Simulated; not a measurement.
This script for vertical energies of changing the electron count of C2H7OPSi, SMILES C=C(O)[SiH2]P with the program, Python API holds a mistake.

Input file `c2h7opsi.xyz`:
```text
12

C     1.36870   -1.22220    0.54770
C     0.15800   -0.50350    0.55750
O    -1.04980   -1.13100    0.91020
Si    0.10670    1.32250    0.09860
P    -1.25490    1.43270   -1.72160
H     1.37820   -2.21220    0.79950
H     2.28460   -0.70300    0.25470
H    -0.78750   -2.04400    1.13720
H    -0.56680    2.11770    1.24780
H     1.37860    1.85170   -0.21040
H    -0.65100    0.39120   -2.40240
H    -2.28800    0.64500   -1.18480
```

`c2h7opsi_ip.py`:
```python
# -*- coding: utf-8 -*-
'''Vertical ionisation energy and electron affinity of C2H7OPSi.'''

import dft

BASIS_SET = 'def2-SVPD'
METHOD = 'mp2'


def energy_of(molecule, charge=0, unpaired=0):
    calc = (
        molecule.calculation()
        .basis(gaussian=BASIS_SET)
        .correlation(METHOD)
    )
    if charge:
        calc = calc.charge(charge)
    if unpaired:
        calc = calc.spin('collinear', total=unpaired)
    report = calc.report
    if report['published_state_doubts']:
        print('  doubts:', report['published_state_doubts'])
    return report['free_energy_ev']

system = dft.Crystal.molecule_from_extxyz('c2h7opsi.xyz')

# total-energy differences at one geometry
parent = energy_of(system, 0, 0)
cation = energy_of(system, 1, 1)
print(f'E(N)   = {parent:.5f} eV')
print(f'E(N-1) = {cation:.5f} eV  (1 unpaired)')
print(f'vertical ionisation energy {cation - parent:.3f} eV')
anion = energy_of(system, -1, 1)
print(f'E(N+1) = {anion:.5f} eV  (1 unpaired)')
print(f'vertical electron affinity {parent - anion:.3f} eV' + ('' if anion < parent else ' (unbound in this basis)'))
print(f'fundamental gap IP - EA = {cation + anion - 2 * parent:.3f} eV')
```

```console
$ python c2h7opsi_ip.py
Traceback (most recent call last):
  File "c2h7opsi_ip.py", line 28, in <module>
    parent = energy_of(system, 0, 0)
  File "c2h7opsi_ip.py", line 20, in energy_of
    report = calc.report
             ^^^^^^^^^^^
AttributeError: 'Calculation' object has no attribute 'report'
```

Why does it end like this?

The fault: the calculation is never run. The change:

```diff
--- before
+++ after
@@ -19,3 +19,3 @@
         calc = calc.spin('collinear', total=unpaired)
-    report = calc.report
+    report = calc.run().report
     if report['published_state_doubts']:
```

After the fix:

Output of `python c2h7opsi_ip.py`:
```text
E(N)   = -21353.14529 eV
E(N-1) = -21344.04836 eV  (1 unpaired)
vertical ionisation energy 9.097 eV
E(N+1) = -21351.59875 eV  (1 unpaired)
vertical electron affinity -1.547 eV (unbound in this basis)
fundamental gap IP - EA = 10.643 eV
```

Notes:
- Total energies depend on the basis set; only differences at equal settings carry meaning.
- The geometry is a force-field or estimated start, not a minimum of this method, and the basis set is short of its limit. All parts are taken at fixed geometry, without zero-point energy. At an unrelaxed start these energies can be a whole eV from those at the minimum, and a small affinity can change sign.
- A negative electron affinity means that the anion is unbound here; its size hangs on the basis and tends to about zero as the basis grows, and so does its part in any gap built on it.
- Finished in 2.3 min on 1 thread of Arm Neoverse V1, with other jobs on the host, peak memory 0.63 GiB.
